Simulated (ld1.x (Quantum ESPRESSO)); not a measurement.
**Pseudopotential generation for antimony: PAW, PBEsol**

Task: generate the file, and judge it by its errors in other configurations, its logarithmic derivatives, its ghosts and its cutoff.

The numbers are computed with ld1.x (Quantum ESPRESSO) 7.5 (PBEsol, scalar-relativistic, spin-unpolarised reference atom).

### 1 Starting point

The settings as typed:

```json
{
 "element": "antimony (Sb, Z = 51)",
 "type": "PAW",
 "frozen core": "[Kr]",
 "valence charge": "15",
 "reference configuration": "4d10 5s2 5p3",
 "partial waves": "5s (bound): rcut 1.60, rcutus 1.90 bohr; 5s channel at -0.4 Ry: rcut 1.60, rcutus 1.90 bohr; 5p (bound): rcut 1.65, rcutus 1.80 bohr; 5p channel at 2.1 Ry: rcut 1.65, rcutus 1.80 bohr; 4d (bound): rcut 1.20, rcutus 1.55 bohr; 4d channel at -2 Ry: rcut 1.20, rcutus 1.55 bohr",
 "local potential": "all-electron potential smoothed inside 1.20 bohr (lloc = -1)",
 "core correction": "Bessel-smoothed model core, default radius (core density twice the valence density)",
 "augmentation charge": "BESSEL, radius 1.25 bohr"
}
```

The outer shells as boxes (Hund's rule for the drawing; the calculation is spin-unpolarised):

```
[Kr] core
4d [↑↓][↑↓][↑↓][↑↓][↑↓]
5s [↑↓]
5p [↑ ][↑ ][↑ ]
```

The nodes and maxima of the atom's own shells, from an earlier all-electron run, set the scale for the radii.

All-electron outer shells of the reference configuration (PBEsol, scalar-relativistic, ld1.x):

| shell | level (eV) | outermost node (bohr) | outermost maximum (bohr) |
| --- | --- | --- | --- |
| 4s | -148.62 | 0.39 | 0.73 |
| 4p | -101.63 | 0.39 | 0.76 |
| 4d | -33.45 | 0.38 | 0.84 |
| 5s | -12.88 | 0.95 | 1.90 |
| 5p | -4.84 | 1.04 | 2.35 |

### 2 Generating the potential

Contents of Sb.in:

```
 &input
   title='Sb', zed=51., rel=1, dft='PBESOL', iswitch=3,
   config='[Kr] 4d10 5s2 5p3',
   nld=3, rlderiv=2.05, eminld=-4.0, emaxld=5.0, deld=0.02
 /
 &inputp
   pseudotype=3, lpaw=.true., tm=.true., lloc=-1, rcloc=1.20,
   nlcc=.true., new_core_ps=.true.,
   which_augfun='BESSEL', rmatch_augfun=1.25,
   file_pseudopw='Sb.UPF', file_wfcaegen='ae.wfc', file_wfcncgen='nc.wfc', file_beta='beta', file_chi='chi', file_wfcusgen='us.wfc'
 /
6
5S  1  0   2.00   0.00  1.60  1.90  0.0
5S  1  0   0.00  -0.40  1.60  1.90  0.0
5P  2  1   3.00   0.00  1.65  1.80  0.0
5P  2  1   0.00   2.10  1.65  1.80  0.0
4D  3  2  10.00   0.00  1.20  1.55  0.0
4D  3  2   0.00  -2.00  1.20  1.55  0.0
 &test
   configts(1)='4d10 5s2 5p3'
 /
```

Run with:

```console
$ ld1.x < Sb.in > Sb.out
```

Output in Sb.out (without the banner and most projector matrices):

```text
     Program LD1 v.7.5
     --------------------------- All-electron run ----------------------------

     Sb
     scalar relativistic calculation

     atomic number is 51.00
     dft =PBESOL   lsd =0 sic =0 latt =0  beta=0.20 tr2=1.0E-14
     Exchange-correlation= PBESOL
                           (   1   4  10   8   0   0   0)
     mesh =1243 r(mesh) =  98.80758 a.u. xmin = -7.00 dx = 0.01250
     1 Ry =  13.60569312 eV, c = 137.03599908

     n l     nl                  e(Ry)          e(Ha)          e(eV)
     1 0     1S 1( 2.00)     -2226.2852     -1113.1426    -30290.1528
     2 0     2S 1( 2.00)      -338.7937      -169.3969     -4609.5235
     2 1     2P 1( 6.00)      -304.2004      -152.1002     -4138.8569
     3 0     3S 1( 2.00)       -66.4028       -33.2014      -903.4562
     3 1     3P 1( 6.00)       -55.1282       -27.5641      -750.0568
     4 0     4S 1( 2.00)       -10.9233        -5.4616      -148.6187
     4 1     4P 1( 6.00)        -7.4696        -3.7348      -101.6291
     3 2     3D 1(10.00)       -37.9122       -18.9561      -515.8217
     4 2     4D 1(10.00)        -2.4585        -1.2293       -33.4500
     5 0     5S 1( 2.00)        -0.9464        -0.4732       -12.8759
     5 1     5P 1( 3.00)        -0.3560        -0.1780        -4.8441

     final scf error:  4.5E-16 reached in  26 iterations

     Etot =  -12957.259597 Ry,   -6478.629799 Ha, -176292.497798 eV

     Ekin =   13551.099363 Ry,    6775.549682 Ha,  184372.099418 eV
     Encl =  -31344.154920 Ry,  -15672.077460 Ha, -426458.953045 eV
     Eh   =    5170.305457 Ry,    2585.152728 Ha,   70345.589396 eV
     Exc  =    -334.509497 Ry,    -167.254749 Ha,   -4551.233567 eV

     normalization and overlap integrals

     s(1S/1S) =  1.000000  <r> =   0.0284  <r2> =    0.0011  r(max) =   0.0184
     s(2S/2S) =  1.000000  <r> =   0.1227  <r2> =    0.0177  r(max) =   0.1034
     s(2P/2P) =  1.000000  <r> =   0.1071  <r2> =    0.0140  r(max) =   0.0826
     s(3S/3S) =  1.000000  <r> =   0.3308  <r2> =    0.1251  r(max) =   0.2991
     s(3P/3P) =  1.000000  <r> =   0.3289  <r2> =    0.1255  r(max) =   0.2918
     s(4S/4S) =  1.000000  <r> =   0.7908  <r2> =    0.7074  r(max) =   0.7266
     s(4P/4P) =  1.000000  <r> =   0.8525  <r2> =    0.8298  r(max) =   0.7639
     s(3D/3D) =  1.000000  <r> =   0.3055  <r2> =    0.1107  r(max) =   0.2449
     s(4D/4D) =  1.000000  <r> =   1.0310  <r2> =    1.2571  r(max) =   0.8442
     s(5S/5S) =  1.000000  <r> =   2.2237  <r2> =    5.6328  r(max) =   1.9025
     s(5P/5P) =  1.000000  <r> =   2.9067  <r2> =    9.8387  r(max) =   2.3530

     ------------------------ End of All-electron run ------------------------

     --------------------- Generating PAW atomic setup --------------------

      Generating local potential from pseudized AE potential:
      Matching radius rcloc =   1.2000

      Local pseudo, rcloc= 1.213 Estimated cut-off energy=    16.99 Ry

      Computing core charge for nlcc:

       r > 0.61 : true rho core
      Core charge pseudized with two Bessel functions
      Integrated core pseudo-charge :  15.11
      Wfc-us  5S rcutus= 1.903  Estimated cut-off energy=    12.30 Ry
      Wfc-us  5S rcutus= 1.903  Estimated cut-off energy=    13.07 Ry
      Wfc-us  5P rcutus= 1.810  Estimated cut-off energy=    21.44 Ry
      Wfc-us  5P rcutus= 1.810  Estimated cut-off energy=    24.59 Ry
      Wfc-us  4D rcutus= 1.558  Estimated cut-off energy=    49.31 Ry
      Wfc-us  4D rcutus= 1.558  Estimated cut-off energy=    53.63 Ry

     Required augmentation: BESSEL   radius:    1.250000
     Suggested rho cutoff for augmentation:  62.59 Ry

     Estimated PAW energy = -469.865132 Ryd

     The PAW screened D coefficients
     2.11019     1.82711     0.00000     0.00000     0.00000     0.00000
     1.82711     1.58250     0.00000     0.00000     0.00000     0.00000
     0.00000     0.00000     0.31936     0.56633     0.00000     0.00000
     0.00000     0.00000     0.56633     0.98939     0.00000     0.00000
     0.00000     0.00000     0.00000     0.00000    -1.49139    -0.78535
     0.00000     0.00000     0.00000     0.00000    -0.78535    -0.41206

     The PAW descreened D coefficients (US)
    -0.04054    -0.05442     0.00000     0.00000     0.00000     0.00000
    -0.05442    -0.06227     0.00000     0.00000     0.00000     0.00000
     0.00000     0.00000     0.57279     0.68105     0.00000     0.00000
     0.00000     0.00000     0.68105     0.78323     0.00000     0.00000
     0.00000     0.00000     0.00000     0.00000     6.16028     3.48423
     0.00000     0.00000     0.00000     0.00000     3.48423     1.97028

     ------------------- End of pseudopotential generation -------------------

     [... the all-electron block is printed once more ...]


     Computing logarithmic derivative in   2.03795
     Computing logarithmic derivative in   2.03795
     Computing the partial wave expansion
     R is outside the sphere for l=    0 j= 0.00
     R is outside the sphere for l=    0 j= 0.00
     R is outside the sphere for l=    1 j= 0.00
     R is outside the sphere for l=    1 j= 0.00
     R is outside the sphere for l=    2 j= 0.00
     R is outside the sphere for l=    2 j= 0.00

     ---------------------- Testing the pseudopotential ----------------------

     Sb
     scalar relativistic calculation

     atomic number is 51.00   valence charge is 15.00
     dft = SLA  PW   PSX  PSC   lsd =0 sic =0 latt =0  beta=0.20 tr2=1.0E-14
     mesh =1243 r(mesh) =  98.80758 xmin = -7.00 dx = 0.01250

     n l     nl             e AE (Ry)        e PS (Ry)    De AE-PS (Ry)
     3 2     4D   1(10.00)       -2.45853       -2.45854        0.00001
     1 0     5S   1( 2.00)       -0.94636       -0.94637        0.00001
     2 1     5P   1( 3.00)       -0.35604       -0.35604        0.00000

     eps = 3.8E-16  iter =  4

     Etot =  -12957.259597 Ry,   -6478.629799 Ha, -176292.497798 eV
     Etotps =  -469.865168 Ry,    -234.932584 Ha,   -6392.841287 eV

     Ekin =     294.851349 Ry,     147.425675 Ha,    4011.656978 eV
     Encl =    -570.695647 Ry,    -285.347824 Ha,   -7764.709845 eV
     Ehrt =     140.488608 Ry,      70.244304 Ha,    1911.444885 eV
     Ecxc =    -334.509478 Ry,    -167.254739 Ha,   -4551.233304 eV
     (Ecc =     -40.249616 Ry,     -20.124808 Ha,    -547.623927 eV)

     ---------------------- End of pseudopotential test ----------------------
```

It took 2 s on 1 thread of Neoverse-V1, shared host. (Generation and the later configuration tests together.)

All-electron and pseudo partial waves u(r) = r·R(r), from the program's wave files:

```csv
r (bohr),5p AE,5p PS,4d AE,4d PS
0.095,-0.0793,0.0003,-0.3021,0.0029
0.190,0.1476,0.0015,-0.5712,0.0222
0.285,0.1553,0.0040,-0.3866,0.0706
0.380,0.0054,0.0086,0.0190,0.1540
0.475,-0.1554,0.0164,0.4287,0.2702
0.570,-0.2571,0.0285,0.7449,0.4091
0.665,-0.2868,0.0457,0.9468,0.5551
0.760,-0.2573,0.0689,1.0476,0.6899
0.855,-0.1881,0.0985,1.0728,0.7970
0.950,-0.0966,0.1347,1.0465,0.8643
1.045,0.0037,0.1770,0.9888,0.8873
1.140,0.1041,0.2245,0.9137,0.8684
1.235,0.1989,0.2760,0.8309,0.8166
1.330,0.2852,0.3298,0.7470,0.7449
1.425,0.3614,0.3839,0.6657,0.6660
1.520,0.4272,0.4365,0.5894,0.5894
1.615,0.4826,0.4853,0.5193,0.5193
1.710,0.5284,0.5288,0.4557,0.4557
1.805,0.5654,0.5654,0.3987,0.3987
1.900,0.5942,0.5942,0.3480,0.3480
1.995,0.6158,0.6158,0.3032,0.3032
2.090,0.6311,0.6311,0.2637,0.2637
2.185,0.6407,0.6407,0.2290,0.2290
2.280,0.6454,0.6454,0.1987,0.1987
2.375,0.6459,0.6459,0.1722,0.1722
2.470,0.6427,0.6427,0.1491,0.1491
```

(Continued in part 2 of 2.)
